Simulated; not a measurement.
# Zn5CdTe6: a closer look at a trial structure, part 3 of 3

The task, for Zn5CdTe6: compute bands, density of states and charges, tighten the relaxation and compute its phonons.

DFT PBE, scalar-relativistic, plane waves, PAW.

### Step 4. Phonon dispersion

input.yaml

```yaml
crystal:
  lattice:
    - [4.4152072001, 0.0, 0.0]
    - [0.0, 4.4152072001, 0.0]
    - [0.0, 0.0, 18.8089262215]
  atoms:
    - { symbol: Zn, position: [0.5, 0.5, 0.1752076865] }
    - { symbol: Zn, position: [0.0, 0.0, 0.3376454433] }
    - { symbol: Zn, position: [0.5, 0.5, 0.5] }
    - { symbol: Zn, position: [0.0, 0.0, 0.6623545567] }
    - { symbol: Zn, position: [0.5, 0.5, 0.8247923135] }
    - { symbol: Cd, position: [0.0, 0.0, 0.0] }
    - { symbol: Te, position: [0.5, 0.0, 0.2564681009] }
    - { symbol: Te, position: [0.0, 0.5, 0.4188293186] }
    - { symbol: Te, position: [0.5, 0.0, 0.5811706814] }
    - { symbol: Te, position: [0.0, 0.5, 0.7435318991] }
    - { symbol: Te, position: [0.5, 0.0, 0.9054454884] }
    - { symbol: Te, position: [0.0, 0.5, 0.0945545116] }
basis:
  ecutwfc: 420
kpoints:
  mp_grid: { grid: [6, 6, 2] }
hamiltonian:
  xc: pbe
scf:
  occupations: { method: fixed }
output:
  eigenvalues: true
phonons:
  method: dfpt
  dielectric: true
  rigid_motions: translations
  qmesh: [2, 2, 1]
  temperatures: { t_max: 1000, t_step: 100 }
  qpath:
    path:
      - [[0.0, 0.0, 0.0], [0.0, 0.5, 0.0], [0.5, 0.5, 0.0], [0.0, 0.0, 0.0], [0.0, 0.0, 0.5], [0.0, 0.5, 0.5], [0.5, 0.5, 0.5], [0.0, 0.0, 0.5]]
      - [[0.0, 0.5, 0.0], [0.0, 0.5, 0.5]]
      - [[0.5, 0.5, 0.0], [0.5, 0.5, 0.5]]
    npoints: 8
```

On the command line:

```console
$ dft run input.yaml --threads 4 --pin off --max-ram 8192MiB --backend cpu --events-out ev --progress --plain --runs-dir out
```

The program printed:

```text
Warning: phonons: the dynamical matrix that this run interpolates holds no multipole term above the dipole-dipole one, and a site of this crystal is no centre of inversion, so its interpolated transverse optical and acoustic branches and sound speeds can stay off near Gamma, and the density of states and the thermodynamics with them. What a run solves at a wave vector of phonons.qpoints, Gamma apart, where the deck admits one, is free of this, and under fd what a larger phonons.supercell samples
Warning: RAYON_NUM_THREADS=4 ignored (pool sized by the plan → 4); use --threads N
Engine: dft, x86_64-unknown-linux-gnu
Pseudopotentials: kind: paw
Pseudopotential: Zn, paw, valence charge 12, recommended cutoff 420 eV (normal), Zn.paw
Pseudopotential: Cd, paw, valence charge 20, recommended cutoff 420 eV (normal), Cd.paw
Pseudopotential: Te, paw, valence charge 16, recommended cutoff 420 eV (normal), Te.paw
Functional definition: PBE
  parameter kappa = 0.804
  parameter beta = 0.06672455060314922
  exchange = pbe_x(kappa = kappa, mu = beta*pi^2/3)
  correlation = pbe_c(beta = beta)
Crystal: 12 atoms, lattice volume = 366.662 Å³
Basis set: ecut = 420 eV, 7239 PW (Γ), exchange–correlation on 60×60×256 points (8 copies of the dense FFT grid, shifted against one another)
Bands: 106, of which v1, the nominal top of the filled ones, is band 88 counted from 1 (87 counted from 0)
Symmetry: 8 space group operations
k-points: 40 of 72 (irreducible under 1 space group operation, time reversal used)
Non-local potential: Zn, projectors of the file, l = 0: 2, l = 1: 2, l = 2: 3, l = 3: 1
Non-local potential: Cd, projectors of the file, l = 0: 3, l = 1: 2, l = 2: 2, l = 3: 1
Non-local potential: Te, projectors of the file, l = 0: 2, l = 1: 2, l = 2: 2, l = 3: 2
PAW form: soft (Blöchl's): semilocal exchange-correlation on the pseudo side does not see the compensation charge
PAW one-centre angular grid: Zn, 590 points (default); XC on 64 Gauss nodes
PAW one-centre angular grid: Cd, 590 points (default); XC on 64 Gauss nodes
PAW one-centre angular grid: Te, 590 points (default); XC on 64 Gauss nodes
Initial density: superposition of atomic densities (neutral atoms: chi_scale 0, normalization atom), corrected by the library's trained network
Initial wavefunctions: pseudopotential atomic-orbital guess
Functional: x = pbe(κ = 0.804, μ = 0.2195149727645171), c = pbe(β = 0.06672455060314922)
SCF iter   1: F=—  HF=-66734.882028 eV  |F-HF|=—  |Δ(HF+E_count)|=         —  Δρ=1.13e-3  dr2=1.03e-2  ethr=1.77e-3  ⟨swp⟩=5.1  Hψ=13474  notcnv=0  defer=610
preconditioner: auto → Resta (q_TF=auto, 2.414 Å⁻¹)  ε∞=4.9  [insulator: Δε(μ)=0.923 eV  Ē_g=10.180 eV  n_scr=86 (ndim 8)  ℏωp=20.2 eV  f_vac=0.133  ε∞_Penn≈4.9]
SCF iter   2: F=—  HF=-66734.881446 eV  |F-HF|=—  |Δ(HF+E_count)|=   5.82e-4  Δρ=6.70e-4  dr2=3.12e-3  ethr=5.84e-6  ⟨swp⟩=2.8  Hψ=7804  notcnv=0  defer=640
SCF iter   3: F=—  HF=-66734.881668 eV  |F-HF|=—  |Δ(HF+E_count)|=   2.22e-4  Δρ=5.12e-4  dr2=5.77e-4  ethr=1.78e-6  ⟨swp⟩=2.0  Hψ=6002  notcnv=0  defer=640
SCF iter   4: F=—  HF=-66734.881412 eV  |F-HF|=—  |Δ(HF+E_count)|=   2.56e-4  Δρ=1.25e-4  dr2=1.09e-4  ethr=3.28e-7  ⟨swp⟩=2.0  Hψ=5511  notcnv=0  defer=613
SCF iter   5: F=—  HF=-66734.881462 eV  |F-HF|=—  |Δ(HF+E_count)|=   5.07e-5  Δρ=6.94e-5  dr2=3.31e-5  ethr=6.18e-8  ⟨swp⟩=2.3  Hψ=6215  notcnv=0  defer=481
SCF iter   6: F=—  HF=-66734.881502 eV  |F-HF|=—  |Δ(HF+E_count)|=   3.94e-5  Δρ=2.80e-5  dr2=2.78e-6  ethr=1.88e-8  ⟨swp⟩=2.0  Hψ=5923  notcnv=0  defer=477
SCF iter   7: F=—  HF=-66734.881410 eV  |F-HF|=—  |Δ(HF+E_count)|=   9.17e-5  Δρ=1.39e-5  dr2=4.97e-7  ethr=1.58e-9  ⟨swp⟩=2.0  Hψ=7283  notcnv=0  defer=477
SCF iter   8: F=—  HF=-66734.881411 eV  |F-HF|=—  |Δ(HF+E_count)|=   3.97e-7  Δρ=8.01e-6  dr2=1.61e-7  ethr=2.82e-10  ⟨swp⟩=2.0  Hψ=7243  notcnv=0  defer=477
SCF iter   9: F=—  HF=-66734.881411 eV  |F-HF|=—  |Δ(HF+E_count)|=   6.71e-8  Δρ=2.32e-6  dr2=2.08e-8  ethr=9.16e-11  ⟨swp⟩=2.0  Hψ=5743  notcnv=0  defer=477
SCF iter  10: F=—  HF=-66734.881411 eV  |F-HF|=—  |Δ(HF+E_count)|=   3.27e-8  Δρ=7.30e-7  dr2=2.25e-9  ethr=1.18e-11  ⟨swp⟩=2.0  Hψ=5923  notcnv=0  defer=477
[... 2 lines left out ...]
SCF 1 converged in 12 iterations: F = -66734.881411 eV  dr2 = 7.31e-11
NSCF: frozen V_eff on 20 k-points
NSCF: frozen V_eff on 20 k-points
DFPT response loops at q = (0, 0, 0) (fractional): preconditioner auto → Resta (q_TF=auto, 2.414 Å⁻¹)  ε∞=8.0 (no band partly filled); β = 1.00, the filter's whole step (`scf.mixing.beta` (0.50) is not read by the response loops at its default; to damp them type it under 1.00, their step now; it binds the ground state too); Anderson in place of MSR1
DFPT response loops at Γ: preconditioner auto → Resta (q_TF=auto, 2.414 Å⁻¹)  ε∞=8.0 (no band partly filled); β = 1.00, the filter's whole step (`scf.mixing.beta` (0.50) is not read by the response loops at its default; to damp them type it under 1.00, their step now; it binds the ground state too); Broyden in place of MSR1
── the response to a field inside a basis, on 20×20×6 k-points: an SCF that follows is theirs, and a resumed run solves both again ──
Bands: 89, of which v1, the nominal top of the filled ones, is band 88 counted from 1 (87 counted from 0)
k-points: 165 of 2400 (time reversal used)
Initial density: handed on by an earlier stage of this run
Initial wavefunctions: pseudopotential atomic-orbital guess (no wavefunctions were taken with the density)
Eigensolver: Dense (165 Hₖ)
[... 1 line left out ...]
preconditioner: auto → Resta (q_TF=auto, 2.414 Å⁻¹)  ε∞=7.1  [insulator: Δε(μ)=1.105 eV  Ē_g=8.143 eV  n_scr=86 (ndim 8)  ℏωp=20.2 eV  f_vac=0.130  ε∞_Penn≈7.1]
[... 6 lines left out ...]
SCF 1 converged in 7 iterations: F = -66734.530318 eV  dr2 = 1.25e-8
── the response to a field on a shifted mesh, of 6×6×2 k-points 0 0.25 0.25 of a step off Γ: an SCF that follows is theirs, and a resumed run solves both again ──
Symmetry: 2 space group operations
k-points: 72 (irreducible under 1 space group operation)
[... 2 lines left out ...]
preconditioner: auto → Resta (q_TF=auto, 2.414 Å⁻¹)  ε∞=4.9  [insulator: Δε(μ)=1.166 eV  Ē_g=10.168 eV  n_scr=86 (ndim 8)  ℏωp=20.2 eV  f_vac=0.130  ε∞_Penn≈4.9]
[... 1 line left out ...]
SCF iter   3: F=—  HF=-66734.890301 eV  |F-HF|=—  |Δ(HF+E_count)|=   8.82e-7  Δρ=9.94e-6  dr2=2.70e-7  ethr=4.14e-9  ⟨swp⟩=2.0  Hψ=10665  notcnv=0  defer=1128
SCF iter   4: F=—  HF=-66734.890301 eV  |F-HF|=—  |Δ(HF+E_count)|=   3.57e-8  Δρ=5.66e-6  dr2=1.21e-7  ethr=5.68e-11  ⟨swp⟩=12.7  Hψ=39004  notcnv=0
SCF iter   5: F=-66734.890301 eV  HF=-66734.890301 eV  |F-HF|=2.13e-8  |Δ(HF+E_count)|=   2.02e-8  Δρ=1.93e-6  dr2=2.42e-8  ethr=5.68e-11  ⟨swp⟩=2.7  Hψ=14726  notcnv=0
SCF 1 converged in 5 iterations: F = -66734.890301 eV  dr2 = 2.42e-8
DFPT response loops at Γ: preconditioner auto → Resta (q_TF=auto, 2.414 Å⁻¹)  ε∞=7.2 (no band partly filled); β = 1.00, the filter's whole step (`scf.mixing.beta` (0.50) is not read by the response loops at its default; to damp them type it under 1.00, their step now; it binds the ground state too); Broyden in place of MSR1
── the response to a field on a shifted mesh, of 6×6×2 k-points 0.5 0.25 0.75 of a step off Γ: an SCF that follows is theirs, and a resumed run solves both again ──
iter 1 solved again at ethr=1.56e-7 eV; its pass at ethr=3.10e-3 eV (dr2=2.75e-4 eV) is discarded
SCF iter   1: F=—  HF=-66734.905829 eV  |F-HF|=—  |Δ(HF+E_count)|=         —  Δρ=1.45e-4  dr2=1.07e-4  ethr=1.56e-7  ⟨swp⟩=4.1  Hψ=45924  notcnv=0  defer=1152
preconditioner: auto → Resta (q_TF=auto, 2.414 Å⁻¹)  ε∞=4.9  [insulator: Δε(μ)=1.573 eV  Ē_g=10.163 eV  n_scr=86 (ndim 8)  ℏωp=20.2 eV  f_vac=0.130  ε∞_Penn≈4.9]
SCF iter   2: F=—  HF=-66734.905810 eV  |F-HF|=—  |Δ(HF+E_count)|=   1.85e-5  Δρ=8.41e-5  dr2=3.30e-5  ethr=6.07e-8  ⟨swp⟩=1.9  Hψ=7281  notcnv=0  defer=1127
SCF iter   3: F=—  HF=-66734.905705 eV  |F-HF|=—  |Δ(HF+E_count)|=   1.05e-4  Δρ=2.00e-5  dr2=1.22e-6  ethr=1.88e-8  ⟨swp⟩=2.0  Hψ=10705  notcnv=0  defer=971
SCF iter   4: F=—  HF=-66734.905706 eV  |F-HF|=—  |Δ(HF+E_count)|=   3.58e-7  Δρ=1.29e-5  dr2=6.22e-7  ethr=6.96e-10  ⟨swp⟩=2.0  Hψ=10546  notcnv=0  defer=971
SCF iter   5: F=—  HF=-66734.905706 eV  |F-HF|=—  |Δ(HF+E_count)|=   5.19e-8  Δρ=4.05e-6  dr2=1.12e-7  ethr=3.53e-10  ⟨swp⟩=2.0  Hψ=9794  notcnv=0  defer=971
SCF iter   6: F=-66734.905706 eV  HF=-66734.905706 eV  |F-HF|=1.95e-8  |Δ(HF+E_count)|=   1.29e-7  Δρ=1.29e-6  dr2=1.16e-8  ethr=5.68e-11  ⟨swp⟩=11.5  Hψ=34352  notcnv=0
SCF 1 converged in 6 iterations: F = -66734.905706 eV  dr2 = 1.16e-8
DFPT response loops at Γ: preconditioner auto → Resta (q_TF=auto, 2.414 Å⁻¹)  ε∞=6.2 (no band partly filled); β = 1.00, the filter's whole step (`scf.mixing.beta` (0.50) is not read by the response loops at its default; to damp them type it under 1.00, their step now; it binds the ground state too); Broyden in place of MSR1
WARN: field response: for a basis or its points there was no room (memory limit exceeded: the `dfpt response` phase needs 8.73 GiB against the run's memory maximum of 8.00 GiB), and ε∞ and Z* are the means over two shifted 6×6×2 k-meshes: an entry of ε∞ is read to err by 2.4e-1, one of a Z* by 2.5e-2 e; they settle a third of the trace of ε∞, by an estimate and no bound. A run with room for a basis and for the points inside it gives the tensors of that
WARN: field response: ε∞ stands on shifted meshes; the force constants stand on the 6×6×2 k-mesh, whose period is 8.11 times the interband length at k = (0.0000, 0.0000, 0.0000), direct gap 0.934 eV, under 14: take them and everything formed from them as unconverged, and compare with a denser kpoints.mp_grid
NSCF: frozen V_eff on 20 k-points
NSCF: frozen V_eff on 64 k-points
DFPT response loops at q = (0, -0.5, 0) (fractional): preconditioner auto → Resta (q_TF=auto, 2.414 Å⁻¹)  ε∞=8.0 (no band partly filled); β = 1.00, the filter's whole step (`scf.mixing.beta` (0.50) is not read by the response loops at its default; to damp them type it under 1.00, their step now; it binds the ground state too); Broyden in place of MSR1
```

It took 43 min on 4 threads of Intel Xeon 6975P-C (Granite Rapids), shared host.

Time ran out before the run ended; nothing from it is used below.

### Step 5. Phonons at the zone centre

Changes to input.yaml since step 4:

```diff
@@ -32,9 +32 @@
   rigid_motions: translations
-  qmesh: [2, 2, 1]
-  temperatures: { t_max: 1000, t_step: 100 }
-  qpath:
-    path:
-      - [[0.0, 0.0, 0.0], [0.0, 0.5, 0.0], [0.5, 0.5, 0.0], [0.0, 0.0, 0.0], [0.0, 0.0, 0.5], [0.0, 0.5, 0.5], [0.5, 0.5, 0.5], [0.0, 0.0, 0.5]]
-      - [[0.0, 0.5, 0.0], [0.0, 0.5, 0.5]]
-      - [[0.5, 0.5, 0.0], [0.5, 0.5, 0.5]]
-    npoints: 8
```

On the command line:

```console
$ dft run input.yaml --threads 4 --pin off --max-ram 8192MiB --backend cpu --events-out ev --progress --plain --runs-dir out
```

The program printed:

```text
Warning: RAYON_NUM_THREADS=4 ignored (pool sized by the plan → 4); use --threads N
[... 10 set-up lines as earlier in the session ...]
Crystal: 12 atoms, lattice volume = 366.662 Å³
Basis set: ecut = 420 eV, 7239 PW (Γ), exchange–correlation on 60×60×256 points (8 copies of the dense FFT grid, shifted against one another)
Bands: 106, of which v1, the nominal top of the filled ones, is band 88 counted from 1 (87 counted from 0)
[... 1 set-up line as earlier in the session ...]
k-points: 40 of 72 (irreducible under 1 space group operation, time reversal used)
[... 10 set-up lines as earlier in the session ...]
SCF iter   1: F=—  HF=-66734.882028 eV  |F-HF|=—  |Δ(HF+E_count)|=         —  Δρ=1.13e-3  dr2=1.03e-2  ethr=1.77e-3  ⟨swp⟩=5.1  Hψ=13474  notcnv=0  defer=610
preconditioner: auto → Resta (q_TF=auto, 2.414 Å⁻¹)  ε∞=4.9  [insulator: Δε(μ)=0.923 eV  Ē_g=10.180 eV  n_scr=86 (ndim 8)  ℏωp=20.2 eV  f_vac=0.133  ε∞_Penn≈4.9]
SCF iter   2: F=—  HF=-66734.881446 eV  |F-HF|=—  |Δ(HF+E_count)|=   5.82e-4  Δρ=6.70e-4  dr2=3.12e-3  ethr=5.84e-6  ⟨swp⟩=2.8  Hψ=7804  notcnv=0  defer=640
SCF iter   3: F=—  HF=-66734.881668 eV  |F-HF|=—  |Δ(HF+E_count)|=   2.22e-4  Δρ=5.12e-4  dr2=5.77e-4  ethr=1.78e-6  ⟨swp⟩=2.0  Hψ=6002  notcnv=0  defer=640
SCF iter   4: F=—  HF=-66734.881412 eV  |F-HF|=—  |Δ(HF+E_count)|=   2.56e-4  Δρ=1.25e-4  dr2=1.09e-4  ethr=3.28e-7  ⟨swp⟩=2.0  Hψ=5511  notcnv=0  defer=613
SCF iter   5: F=—  HF=-66734.881462 eV  |F-HF|=—  |Δ(HF+E_count)|=   5.07e-5  Δρ=6.94e-5  dr2=3.31e-5  ethr=6.18e-8  ⟨swp⟩=2.3  Hψ=6215  notcnv=0  defer=481
SCF iter   6: F=—  HF=-66734.881502 eV  |F-HF|=—  |Δ(HF+E_count)|=   3.94e-5  Δρ=2.80e-5  dr2=2.78e-6  ethr=1.88e-8  ⟨swp⟩=2.0  Hψ=5923  notcnv=0  defer=477
SCF iter   7: F=—  HF=-66734.881410 eV  |F-HF|=—  |Δ(HF+E_count)|=   9.17e-5  Δρ=1.39e-5  dr2=4.97e-7  ethr=1.58e-9  ⟨swp⟩=2.0  Hψ=7283  notcnv=0  defer=477
SCF iter   8: F=—  HF=-66734.881411 eV  |F-HF|=—  |Δ(HF+E_count)|=   3.97e-7  Δρ=8.01e-6  dr2=1.61e-7  ethr=2.82e-10  ⟨swp⟩=2.0  Hψ=7243  notcnv=0  defer=477
SCF iter   9: F=—  HF=-66734.881411 eV  |F-HF|=—  |Δ(HF+E_count)|=   6.71e-8  Δρ=2.32e-6  dr2=2.08e-8  ethr=9.16e-11  ⟨swp⟩=2.0  Hψ=5743  notcnv=0  defer=477
SCF iter  10: F=—  HF=-66734.881411 eV  |F-HF|=—  |Δ(HF+E_count)|=   3.27e-8  Δρ=7.30e-7  dr2=2.25e-9  ethr=1.18e-11  ⟨swp⟩=2.0  Hψ=5923  notcnv=0  defer=477
SCF iter  11: F=—  HF=-66734.881411 eV  |F-HF|=—  |Δ(HF+E_count)|=   6.65e-9  Δρ=2.14e-7  dr2=3.48e-10  ethr=1.28e-12  ⟨swp⟩=2.0  Hψ=5923  notcnv=0  defer=477
SCF iter  12: F=-66734.881411 eV  HF=-66734.881411 eV  |F-HF|=1.46e-11  |Δ(HF+E_count)|=  6.11e-10  Δρ=1.30e-7  dr2=7.31e-11  ethr=1.00e-12  ⟨swp⟩=16.8  Hψ=30925  notcnv=0
SCF 1 converged in 12 iterations: F = -66734.881411 eV  dr2 = 7.31e-11
DFPT response loops at Γ: preconditioner auto → Resta (q_TF=auto, 2.414 Å⁻¹)  ε∞=8.0 (no band partly filled); β = 1.00, the filter's whole step (`scf.mixing.beta` (0.50) is not read by the response loops at its default; to damp them type it under 1.00, their step now; it binds the ground state too); Broyden in place of MSR1
── the response to a field inside a basis, on 20×20×6 k-points: an SCF that follows is theirs, and a resumed run solves both again ──
Bands: 89, of which v1, the nominal top of the filled ones, is band 88 counted from 1 (87 counted from 0)
k-points: 165 of 2400 (time reversal used)
[... 2 set-up lines as earlier in the session ...]
Eigensolver: Dense (165 Hₖ)
```

Run time: 14 min. Hardware: 4 threads of Intel Xeon 6975P-C (Granite Rapids), shared host.

Time ran out before the run ended; nothing from it is used below.

### Step 6. Outcome

The summary covers parts 1 to 3.

| quantity | value |
| --- | --- |
| gap | 0.93 eV, direct on the path |

The gap is 0.93 eV, with the valence top at Γ and the conduction bottom at Γ on the path. Of the projected weight, the top eV of the valence band is Te 5p (95 %), and the lowest eV of the conduction band Zn 4s (46 %) and Te 5p (27 %). Spin-orbit coupling is left out, which matters for the bands of Te.
